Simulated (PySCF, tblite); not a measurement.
# InH4F4+, an ion with solvent molecules: infrared bands, NMR shifts, interaction energy, spin-spin couplings and core binding energies, part 3 of 4

tblite 0.8.0 and PySCF 2.14.0. Atoms count from 0, parts from 1.

## 8. Counterpoise and decomposition: r2SCAN-D4/def2-TZVP

What the job is given:

```
{"job": {"kind": "inter", "xc": "r2SCAN", "basis": "def2-TZVP", "disp": "d4"}, "charge": 1, "multiplicity": 1, "parts": [{"atoms": "0-0", "charge": 1, "multiplicity": 1}, {"atoms": "1-2", "charge": 0, "multiplicity": 1}, {"atoms": "3-4", "charge": 0, "multiplicity": 1}, {"atoms": "5-6", "charge": 0, "multiplicity": 1}, {"atoms": "7-8", "charge": 0, "multiplicity": 1}]}
In     0.154591    -0.278522     0.800538
F     -0.233995     2.151593     2.170546
H     -0.330536     2.962681     2.637831
F      1.484884     1.686687    -0.720045
H      1.916919     2.325394    -1.259704
F     -0.904934    -2.764278     0.012074
H     -1.237232    -3.583504    -0.310311
F     -0.095709    -2.003187     3.000474
H     -0.228873    -2.591503     3.722237
```

Method: r2SCAN-D4/def2-TZVP interaction energy, counterpoise and uncorrected, gas phase.

What it wrote:

```text
part 1, own basis, geometry of the cluster
coarse grid: 8088 points
cycle   1  E = -189.4584240022  dE = -3.188e+01  |g| = 1.779e+00  |ddm| = 4.351e+01
cycle   2  E = -189.3601369244  dE =  9.829e-02  |g| = 2.167e+00  |ddm| = 7.008e+00
cycle   3  E = -189.9719111647  dE = -6.118e-01  |g| = 2.183e-02  |ddm| = 2.721e+00
cycle   4  E = -189.9720172720  dE = -1.061e-04  |g| = 7.722e-03  |ddm| = 1.274e-01
cycle   5  E = -189.9720274336  dE = -1.016e-05  |g| = 4.131e-04  |ddm| = 1.785e-02
cycle   6  E = -189.9720275092  dE = -7.559e-08  |g| = 6.959e-06  |ddm| = 3.633e-03
final grid: 14048 points
cycle   7  E = -189.9715973915  dE = -9.129e-07  |g| = 5.322e-04  |ddm| = 8.869e-03
cycle   8  E = -189.9715973970  dE = -5.487e-09  |g| = 4.836e-04  |ddm| = 1.676e-03
cycle   9  E = -189.9715974298  dE = -3.280e-08  |g| = 5.038e-06  |ddm| = 8.281e-04
cycle  10  E = -189.9715974298  dE = -3.894e-12  |g| = 2.098e-07  |ddm| = 7.748e-06
converged SCF energy = -189.9715974298

part 2, own basis, geometry of the cluster
coarse grid: 7776 points
cycle   1  E = -100.4014936049  dE = -1.592e-02  |g| = 5.210e-01  |ddm| = 6.814e-01
cycle   2  E = -100.3364763625  dE =  6.502e-02  |g| = 8.722e-01  |ddm| = 6.142e-01
cycle   3  E = -100.4444453551  dE = -1.080e-01  |g| = 1.932e-02  |ddm| = 3.657e-01
cycle   4  E = -100.4444973953  dE = -5.204e-05  |g| = 5.855e-03  |ddm| = 9.596e-03
cycle   5  E = -100.4445012820  dE = -3.887e-06  |g| = 1.096e-03  |ddm| = 2.142e-03
final grid: 16976 points
cycle   6  E = -100.4441456470  dE =  6.529e-09  |g| = 1.807e-03  |ddm| = 1.352e-03
cycle   7  E = -100.4441449991  dE =  6.479e-07  |g| = 2.839e-03  |ddm| = 1.833e-03
cycle   8  E = -100.4441460922  dE = -1.093e-06  |g| = 3.415e-05  |ddm| = 1.110e-03
cycle   9  E = -100.4441460924  dE = -1.286e-10  |g| = 5.948e-06  |ddm| = 1.537e-05
converged SCF energy = -100.4441460924

part 3, own basis, geometry of the cluster
coarse grid: 7776 points
cycle   1  E = -100.4014635026  dE = -1.600e-02  |g| = 5.210e-01  |ddm| = 6.814e-01
cycle   2  E = -100.3364047370  dE =  6.506e-02  |g| = 8.723e-01  |ddm| = 6.143e-01
cycle   3  E = -100.4444209763  dE = -1.080e-01  |g| = 1.933e-02  |ddm| = 3.658e-01
cycle   4  E = -100.4444730222  dE = -5.205e-05  |g| = 5.857e-03  |ddm| = 9.592e-03
cycle   5  E = -100.4444769116  dE = -3.889e-06  |g| = 1.097e-03  |ddm| = 2.143e-03
final grid: 16976 points
cycle   6  E = -100.4441436660  dE =  5.914e-09  |g| = 1.812e-03  |ddm| = 1.363e-03
cycle   7  E = -100.4441430146  dE =  6.515e-07  |g| = 2.846e-03  |ddm| = 1.836e-03
cycle   8  E = -100.4441441135  dE = -1.099e-06  |g| = 3.408e-05  |ddm| = 1.113e-03
cycle   9  E = -100.4441441137  dE = -1.275e-10  |g| = 5.945e-06  |ddm| = 1.527e-05
converged SCF energy = -100.4441441137

part 4, own basis, geometry of the cluster
coarse grid: 7776 points
cycle   1  E = -100.4015080093  dE = -1.592e-02  |g| = 5.210e-01  |ddm| = 6.814e-01
cycle   2  E = -100.3365074501  dE =  6.500e-02  |g| = 8.721e-01  |ddm| = 6.141e-01
cycle   3  E = -100.4444551233  dE = -1.079e-01  |g| = 1.932e-02  |ddm| = 3.656e-01
cycle   4  E = -100.4445071721  dE = -5.205e-05  |g| = 5.856e-03  |ddm| = 9.599e-03
cycle   5  E = -100.4445110591  dE = -3.887e-06  |g| = 1.096e-03  |ddm| = 2.141e-03
final grid: 16976 points
cycle   6  E = -100.4441480001  dE =  1.692e-08  |g| = 1.830e-03  |ddm| = 1.339e-03
cycle   7  E = -100.4441473345  dE =  6.656e-07  |g| = 2.877e-03  |ddm| = 1.858e-03
cycle   8  E = -100.4441484569  dE = -1.122e-06  |g| = 3.289e-05  |ddm| = 1.124e-03
cycle   9  E = -100.4441484570  dE = -1.189e-10  |g| = 5.886e-06  |ddm| = 1.478e-05
converged SCF energy = -100.4441484570

part 5, own basis, geometry of the cluster
coarse grid: 7776 points
cycle   1  E = -100.4015234890  dE = -1.572e-02  |g| = 5.210e-01  |ddm| = 6.815e-01
cycle   2  E = -100.3366230299  dE =  6.490e-02  |g| = 8.717e-01  |ddm| = 6.139e-01
cycle   3  E = -100.4444532594  dE = -1.078e-01  |g| = 1.931e-02  |ddm| = 3.655e-01
cycle   4  E = -100.4445052486  dE = -5.199e-05  |g| = 5.849e-03  |ddm| = 9.593e-03
cycle   5  E = -100.4445091273  dE = -3.879e-06  |g| = 1.095e-03  |ddm| = 2.140e-03
final grid: 16976 points
cycle   6  E = -100.4441620390  dE =  7.910e-09  |g| = 1.818e-03  |ddm| = 1.347e-03
cycle   7  E = -100.4441613835  dE =  6.555e-07  |g| = 2.856e-03  |ddm| = 1.844e-03
cycle   8  E = -100.4441624896  dE = -1.106e-06  |g| = 3.330e-05  |ddm| = 1.116e-03
cycle   9  E = -100.4441624898  dE = -1.218e-10  |g| = 5.909e-06  |ddm| = 1.495e-05
converged SCF energy = -100.4441624898

part 1, own basis, relaxed alone: E = -189.9715974298 (as before)

part 2, own basis, relaxed alone
coarse grid: 7776 points
cycle   1  E = -100.4021087600  dE = -1.134e-02  |g| = 5.204e-01  |ddm| = 6.842e-01
cycle   2  E = -100.3394169054  dE =  6.269e-02  |g| = 8.633e-01  |ddm| = 6.091e-01
cycle   3  E = -100.4446571455  dE = -1.052e-01  |g| = 1.910e-02  |ddm| = 3.614e-01
cycle   4  E = -100.4447080588  dE = -5.091e-05  |g| = 5.728e-03  |ddm| = 9.550e-03
cycle   5  E = -100.4447117688  dE = -3.710e-06  |g| = 1.066e-03  |ddm| = 2.099e-03
final grid: 16976 points
cycle   6  E = -100.4443856604  dE = -4.449e-09  |g| = 1.761e-03  |ddm| = 1.317e-03
cycle   7  E = -100.4443850639  dE =  5.964e-07  |g| = 2.744e-03  |ddm| = 1.775e-03
cycle   8  E = -100.4443860814  dE = -1.017e-06  |g| = 3.247e-05  |ddm| = 1.072e-03
cycle   9  E = -100.4443860815  dE = -1.152e-10  |g| = 5.820e-06  |ddm| = 1.462e-05
converged SCF energy = -100.4443860815

part 3, own basis, relaxed alone: E = -100.4443860815 (as before)

part 4, own basis, relaxed alone: E = -100.4443860815 (as before)

part 5, own basis, relaxed alone: E = -100.4443860815 (as before)

cluster
final grid: 81952 points
cycle   1  E = -591.8174508244  dE = -1.835e-02  |g| = 8.844e-02  |ddm| = 4.066e-01
cycle   2  E = -591.8182963255  dE = -8.455e-04  |g| = 7.206e-02  |ddm| = 1.905e-01
cycle   3  E = -591.8190606425  dE = -7.643e-04  |g| = 2.652e-02  |ddm| = 5.605e-02
cycle   4  E = -591.8191553702  dE = -9.473e-05  |g| = 1.765e-03  |ddm| = 1.125e-02
cycle   5  E = -591.8191557234  dE = -3.532e-07  |g| = 1.001e-03  |ddm| = 3.175e-03
cycle   6  E = -591.8191558970  dE = -1.735e-07  |g| = 1.359e-04  |ddm| = 1.347e-03
cycle   7  E = -591.8191559006  dE = -3.610e-09  |g| = 4.286e-05  |ddm| = 3.082e-04
cycle   8  E = -591.8191559009  dE = -2.821e-10  |g| = 5.592e-06  |ddm| = 9.079e-05
converged SCF energy = -591.8191559009

part 1 in the basis of the cluster
final grid: 81952 points
cycle   1  E = -189.9716877050  dE = -9.003e-05  |g| = 2.460e-03  |ddm| = 7.570e-02
cycle   2  E = -189.9716903488  dE = -2.644e-06  |g| = 5.805e-04  |ddm| = 1.411e-02
cycle   3  E = -189.9716904824  dE = -1.336e-07  |g| = 1.292e-04  |ddm| = 3.830e-03
cycle   4  E = -189.9716904844  dE = -1.958e-09  |g| = 5.603e-05  |ddm| = 2.991e-04
cycle   5  E = -189.9716904848  dE = -4.592e-10  |g| = 3.259e-06  |ddm| = 1.044e-04
converged SCF energy = -189.9716904848

part 2 in the basis of the cluster
final grid: 81952 points
cycle   1  E = -100.4447179274  dE = -5.749e-04  |g| = 5.066e-03  |ddm| = 1.042e-01
cycle   2  E = -100.4447134007  dE =  4.527e-06  |g| = 7.944e-03  |ddm| = 5.496e-03
cycle   3  E = -100.4447219394  dE = -8.539e-06  |g| = 7.771e-05  |ddm| = 3.156e-03
cycle   4  E = -100.4447219410  dE = -1.634e-09  |g| = 2.340e-05  |ddm| = 1.519e-04
cycle   5  E = -100.4447219412  dE = -1.045e-10  |g| = 5.110e-06  |ddm| = 2.251e-05
converged SCF energy = -100.4447219412

part 3 in the basis of the cluster
final grid: 81952 points
cycle   1  E = -100.4447066627  dE = -5.613e-04  |g| = 4.950e-03  |ddm| = 9.720e-02
cycle   2  E = -100.4447023842  dE =  4.279e-06  |g| = 7.746e-03  |ddm| = 5.387e-03
cycle   3  E = -100.4447105003  dE = -8.116e-06  |g| = 8.027e-05  |ddm| = 3.075e-03
cycle   4  E = -100.4447105020  dE = -1.722e-09  |g| = 2.322e-05  |ddm| = 1.540e-04
cycle   5  E = -100.4447105021  dE = -1.044e-10  |g| = 5.105e-06  |ddm| = 2.258e-05
converged SCF energy = -100.4447105021

part 4 in the basis of the cluster
final grid: 81952 points
cycle   1  E = -100.4447304263  dE = -5.646e-04  |g| = 5.016e-03  |ddm| = 9.421e-02
cycle   2  E = -100.4447260718  dE =  4.355e-06  |g| = 7.839e-03  |ddm| = 5.443e-03
cycle   3  E = -100.4447343801  dE = -8.308e-06  |g| = 8.546e-05  |ddm| = 3.108e-03
cycle   4  E = -100.4447343820  dE = -1.868e-09  |g| = 2.641e-05  |ddm| = 1.513e-04
cycle   5  E = -100.4447343821  dE = -1.323e-10  |g| = 4.923e-06  |ddm| = 2.386e-05
converged SCF energy = -100.4447343821

part 5 in the basis of the cluster
final grid: 81952 points
cycle   1  E = -100.4447659931  dE = -5.788e-04  |g| = 5.122e-03  |ddm| = 1.001e-01
cycle   2  E = -100.4447614395  dE =  4.554e-06  |g| = 8.011e-03  |ddm| = 5.551e-03
cycle   3  E = -100.4447701186  dE = -8.679e-06  |g| = 8.476e-05  |ddm| = 3.180e-03
cycle   4  E = -100.4447701205  dE = -1.854e-09  |g| = 2.558e-05  |ddm| = 1.530e-04
cycle   5  E = -100.4447701206  dE = -1.222e-10  |g| = 4.988e-06  |ddm| = 2.326e-05
converged SCF energy = -100.4447701206

Interaction energy (kcal/mol)
  counterpoise      -43.553
  uncorrected       -45.052
  dispersion part    -0.551
  deformation         0.592
  binding           -42.962

Decomposition of the uncorrected value (kcal/mol)
  electrostatic     -46.574
  Pauli              14.658
  orbital           -12.585
  dispersion         -0.551

Charge of each part in the cluster: 0.919 0.021 0.019 0.019 0.021
```

Wall time 1.9 min (1 thread of AMD EPYC, shared host); peak memory 0.58 GiB.

Counterpoise interaction energy: -43.55 kcal/mol.

## 9. Counterpoise and decomposition: M06-2X/def2-TZVPP

What the job is given:

```
{"job": {"kind": "inter", "xc": "M06-2X", "basis": "def2-TZVPP"}, "charge": 1, "multiplicity": 1, "parts": [{"atoms": "0-0", "charge": 1, "multiplicity": 1}, {"atoms": "1-2", "charge": 0, "multiplicity": 1}, {"atoms": "3-4", "charge": 0, "multiplicity": 1}, {"atoms": "5-6", "charge": 0, "multiplicity": 1}, {"atoms": "7-8", "charge": 0, "multiplicity": 1}]}
In     0.154591    -0.278522     0.800538
F     -0.233995     2.151593     2.170546
H     -0.330536     2.962681     2.637831
F      1.484884     1.686687    -0.720045
H      1.916919     2.325394    -1.259704
F     -0.904934    -2.764278     0.012074
H     -1.237232    -3.583504    -0.310311
F     -0.095709    -2.003187     3.000474
H     -0.228873    -2.591503     3.722237
```

With the program's defaults for keys left out, this is: M06-2X/def2-TZVPP interaction energy, counterpoise and uncorrected, gas phase.

What it wrote:

```text
part 1, own basis, geometry of the cluster
coarse grid: 8088 points
cycle   1  E = -189.4473126131  dE = -3.212e+01  |g| = 1.580e+00  |ddm| = 4.374e+01
cycle   2  E = -189.6241688345  dE = -1.769e-01  |g| = 1.308e+00  |ddm| = 6.230e+00
cycle   3  E = -189.8444803640  dE = -2.203e-01  |g| = 2.739e-02  |ddm| = 1.881e+00
cycle   4  E = -189.8447907274  dE = -3.104e-04  |g| = 3.046e-03  |ddm| = 1.835e-01
cycle   5  E = -189.8447961546  dE = -5.427e-06  |g| = 2.125e-04  |ddm| = 2.924e-02
final grid: 14048 points
cycle   6  E = -189.8445233163  dE = -5.217e-07  |g| = 1.267e-04  |ddm| = 8.739e-03
cycle   7  E = -189.8445233175  dE = -1.208e-09  |g| = 8.111e-05  |ddm| = 3.521e-04
cycle   8  E = -189.8445233184  dE = -8.608e-10  |g| = 2.375e-06  |ddm| = 1.557e-04
converged SCF energy = -189.8445233184

part 2, own basis, geometry of the cluster
coarse grid: 7776 points
cycle   1  E = -100.4198251070  dE = -9.865e-02  |g| = 4.330e-01  |ddm| = 7.358e-01
cycle   2  E = -100.4212497010  dE = -1.425e-03  |g| = 4.848e-01  |ddm| = 4.068e-01
cycle   3  E = -100.4524532080  dE = -3.120e-02  |g| = 2.299e-02  |ddm| = 1.762e-01
cycle   4  E = -100.4525225267  dE = -6.932e-05  |g| = 4.303e-03  |ddm| = 8.702e-03
cycle   5  E = -100.4525259433  dE = -3.417e-06  |g| = 4.662e-04  |ddm| = 2.784e-03
final grid: 16976 points
cycle   6  E = -100.4526334145  dE = -9.555e-07  |g| = 9.994e-04  |ddm| = 2.174e-03
cycle   7  E = -100.4526334197  dE = -5.152e-09  |g| = 1.017e-03  |ddm| = 6.664e-04
cycle   8  E = -100.4526335503  dE = -1.306e-07  |g| = 5.123e-05  |ddm| = 3.648e-04
cycle   9  E = -100.4526335512  dE = -8.956e-10  |g| = 8.043e-06  |ddm| = 4.178e-05
converged SCF energy = -100.4526335512

part 3, own basis, geometry of the cluster
coarse grid: 7776 points
cycle   1  E = -100.4197723181  dE = -9.877e-02  |g| = 4.331e-01  |ddm| = 7.357e-01
cycle   2  E = -100.4211863195  dE = -1.414e-03  |g| = 4.848e-01  |ddm| = 4.066e-01
cycle   3  E = -100.4524023679  dE = -3.122e-02  |g| = 2.300e-02  |ddm| = 1.762e-01
cycle   4  E = -100.4524717201  dE = -6.935e-05  |g| = 4.301e-03  |ddm| = 8.721e-03
cycle   5  E = -100.4524751316  dE = -3.411e-06  |g| = 4.651e-04  |ddm| = 2.776e-03
final grid: 16976 points
cycle   6  E = -100.4526391497  dE = -9.170e-07  |g| = 1.157e-03  |ddm| = 1.989e-03
cycle   7  E = -100.4526391475  dE =  2.233e-09  |g| = 1.207e-03  |ddm| = 8.007e-04
cycle   8  E = -100.4526393316  dE = -1.842e-07  |g| = 4.699e-05  |ddm| = 4.246e-04
cycle   9  E = -100.4526393325  dE = -8.953e-10  |g| = 7.727e-06  |ddm| = 4.353e-05
converged SCF energy = -100.4526393325

part 4, own basis, geometry of the cluster
coarse grid: 7776 points
cycle   1  E = -100.4199026446  dE = -9.867e-02  |g| = 4.328e-01  |ddm| = 7.357e-01
cycle   2  E = -100.4213307333  dE = -1.428e-03  |g| = 4.846e-01  |ddm| = 4.070e-01
cycle   3  E = -100.4525038475  dE = -3.117e-02  |g| = 2.299e-02  |ddm| = 1.761e-01
cycle   4  E = -100.4525731363  dE = -6.929e-05  |g| = 4.314e-03  |ddm| = 8.684e-03
cycle   5  E = -100.4525765684  dE = -3.432e-06  |g| = 4.672e-04  |ddm| = 2.799e-03
final grid: 16976 points
cycle   6  E = -100.4526343524  dE = -1.027e-06  |g| = 1.029e-03  |ddm| = 2.178e-03
cycle   7  E = -100.4526343559  dE = -3.438e-09  |g| = 1.039e-03  |ddm| = 6.476e-04
cycle   8  E = -100.4526344922  dE = -1.364e-07  |g| = 5.435e-05  |ddm| = 3.763e-04
cycle   9  E = -100.4526344931  dE = -9.041e-10  |g| = 8.822e-06  |ddm| = 3.972e-05
converged SCF energy = -100.4526344931

part 5, own basis, geometry of the cluster
coarse grid: 7776 points
cycle   1  E = -100.4198910162  dE = -9.840e-02  |g| = 4.329e-01  |ddm| = 7.361e-01
cycle   2  E = -100.4213292300  dE = -1.438e-03  |g| = 4.844e-01  |ddm| = 4.066e-01
cycle   3  E = -100.4524771079  dE = -3.115e-02  |g| = 2.299e-02  |ddm| = 1.760e-01
cycle   4  E = -100.4525463096  dE = -6.920e-05  |g| = 4.300e-03  |ddm| = 8.693e-03
cycle   5  E = -100.4525497149  dE = -3.405e-06  |g| = 4.647e-04  |ddm| = 2.783e-03
final grid: 16976 points
cycle   6  E = -100.4526597899  dE = -9.867e-07  |g| = 1.093e-03  |ddm| = 2.055e-03
cycle   7  E = -100.4526597908  dE = -9.179e-10  |g| = 1.121e-03  |ddm| = 7.232e-04
cycle   8  E = -100.4526599497  dE = -1.589e-07  |g| = 5.047e-05  |ddm| = 3.999e-04
cycle   9  E = -100.4526599506  dE = -8.968e-10  |g| = 8.364e-06  |ddm| = 4.073e-05
converged SCF energy = -100.4526599506

part 1, own basis, relaxed alone: E = -189.8445233184 (as before)

part 2, own basis, relaxed alone
coarse grid: 7776 points
cycle   1  E = -100.4205603236  dE = -9.244e-02  |g| = 4.318e-01  |ddm| = 7.427e-01
cycle   2  E = -100.4223116157  dE = -1.751e-03  |g| = 4.794e-01  |ddm| = 4.030e-01
cycle   3  E = -100.4527227794  dE = -3.041e-02  |g| = 2.283e-02  |ddm| = 1.741e-01
cycle   4  E = -100.4527904523  dE = -6.767e-05  |g| = 4.161e-03  |ddm| = 8.542e-03
cycle   5  E = -100.4527936166  dE = -3.164e-06  |g| = 4.470e-04  |ddm| = 2.723e-03
final grid: 16976 points
cycle   6  E = -100.4529663213  dE = -6.790e-07  |g| = 1.232e-03  |ddm| = 1.684e-03
cycle   7  E = -100.4529663137  dE =  7.604e-09  |g| = 1.291e-03  |ddm| = 8.488e-04
cycle   8  E = -100.4529665240  dE = -2.103e-07  |g| = 4.266e-05  |ddm| = 4.511e-04
cycle   9  E = -100.4529665247  dE = -7.947e-10  |g| = 7.152e-06  |ddm| = 4.026e-05
converged SCF energy = -100.4529665247

part 3, own basis, relaxed alone: E = -100.4529665247 (as before)

part 4, own basis, relaxed alone: E = -100.4529665247 (as before)

part 5, own basis, relaxed alone: E = -100.4529665247 (as before)

cluster
final grid: 81952 points
cycle   1  E = -591.7237155463  dE = -1.810e-02  |g| = 5.735e-02  |ddm| = 5.918e-01
cycle   2  E = -591.7243366104  dE = -6.211e-04  |g| = 3.432e-02  |ddm| = 1.295e-01
cycle   3  E = -591.7244884196  dE = -1.518e-04  |g| = 1.134e-02  |ddm| = 2.233e-02
cycle   4  E = -591.7245059386  dE = -1.752e-05  |g| = 1.669e-03  |ddm| = 7.538e-03
cycle   5  E = -591.7245066879  dE = -7.493e-07  |g| = 3.565e-04  |ddm| = 5.403e-03
cycle   6  E = -591.7245067120  dE = -2.409e-08  |g| = 9.036e-05  |ddm| = 6.589e-04
cycle   7  E = -591.7245067138  dE = -1.822e-09  |g| = 7.282e-06  |ddm| = 2.256e-04
cycle   8  E = -591.7245067138  dE = -1.114e-11  |g| = 4.211e-06  |ddm| = 1.261e-05
converged SCF energy = -591.7245067138

part 1 in the basis of the cluster
final grid: 81952 points
cycle   1  E = -189.8446934517  dE = -1.701e-04  |g| = 1.125e-03  |ddm| = 2.686e-01
cycle   2  E = -189.8446939154  dE = -4.637e-07  |g| = 3.409e-04  |ddm| = 5.186e-03
cycle   3  E = -189.8446939303  dE = -1.492e-08  |g| = 1.511e-04  |ddm| = 1.004e-03
cycle   4  E = -189.8446939335  dE = -3.142e-09  |g| = 3.697e-06  |ddm| = 2.629e-04
cycle   5  E = -189.8446939335  dE = -6.366e-12  |g| = 8.168e-07  |ddm| = 1.619e-05
converged SCF energy = -189.8446939335

part 2 in the basis of the cluster
final grid: 81952 points
cycle   1  E = -100.4531296503  dE = -5.151e-04  |g| = 4.490e-03  |ddm| = 1.035e-01
cycle   2  E = -100.4531367600  dE = -7.110e-06  |g| = 3.117e-03  |ddm| = 9.166e-03
cycle   3  E = -100.4531379940  dE = -1.234e-06  |g| = 9.289e-04  |ddm| = 1.765e-03
cycle   4  E = -100.4531381264  dE = -1.324e-07  |g| = 1.920e-05  |ddm| = 5.896e-04
cycle   5  E = -100.4531381265  dE = -1.504e-10  |g| = 4.093e-06  |ddm| = 2.985e-05
converged SCF energy = -100.4531381265

part 3 in the basis of the cluster
final grid: 81952 points
cycle   1  E = -100.4531414586  dE = -5.055e-04  |g| = 4.424e-03  |ddm| = 1.005e-01
cycle   2  E = -100.4531485795  dE = -7.121e-06  |g| = 3.022e-03  |ddm| = 8.955e-03
cycle   3  E = -100.4531497386  dE = -1.159e-06  |g| = 9.370e-04  |ddm| = 1.730e-03
cycle   4  E = -100.4531498728  dE = -1.342e-07  |g| = 1.941e-05  |ddm| = 5.842e-04
cycle   5  E = -100.4531498730  dE = -1.484e-10  |g| = 4.250e-06  |ddm| = 2.934e-05
converged SCF energy = -100.4531498730

part 4 in the basis of the cluster
final grid: 81952 points
cycle   1  E = -100.4531603739  dE = -5.081e-04  |g| = 4.448e-03  |ddm| = 9.865e-02
cycle   2  E = -100.4531675688  dE = -7.195e-06  |g| = 3.036e-03  |ddm| = 8.870e-03
cycle   3  E = -100.4531687389  dE = -1.170e-06  |g| = 9.431e-04  |ddm| = 1.734e-03
cycle   4  E = -100.4531688748  dE = -1.359e-07  |g| = 1.989e-05  |ddm| = 5.840e-04
cycle   5  E = -100.4531688749  dE = -1.512e-10  |g| = 4.580e-06  |ddm| = 2.940e-05
converged SCF energy = -100.4531688749

part 5 in the basis of the cluster
final grid: 81952 points
cycle   1  E = -100.4531911115  dE = -5.189e-04  |g| = 4.460e-03  |ddm| = 1.012e-01
cycle   2  E = -100.4531982998  dE = -7.188e-06  |g| = 3.038e-03  |ddm| = 9.009e-03
cycle   3  E = -100.4531994692  dE = -1.169e-06  |g| = 9.473e-04  |ddm| = 1.740e-03
cycle   4  E = -100.4531996056  dE = -1.365e-07  |g| = 1.990e-05  |ddm| = 5.848e-04
cycle   5  E = -100.4531996058  dE = -1.553e-10  |g| = 4.415e-06  |ddm| = 3.033e-05
converged SCF energy = -100.4531996058

Interaction energy (kcal/mol)
  counterpoise      -42.141
  uncorrected       -43.554
  dispersion part     0.000
  deformation         0.815
  binding           -41.326

Decomposition of the uncorrected value (kcal/mol)
  electrostatic     -48.464
  Pauli              16.762
  orbital           -11.852
  dispersion          0.000

Charge of each part in the cluster: 0.924 0.020 0.018 0.018 0.020
```

Wall time 2.2 min (1 thread of AMD EPYC, shared host); peak memory 0.64 GiB.

Counterpoise interaction energy: -42.14 kcal/mol.

(Part 3 of 4 ends here.)
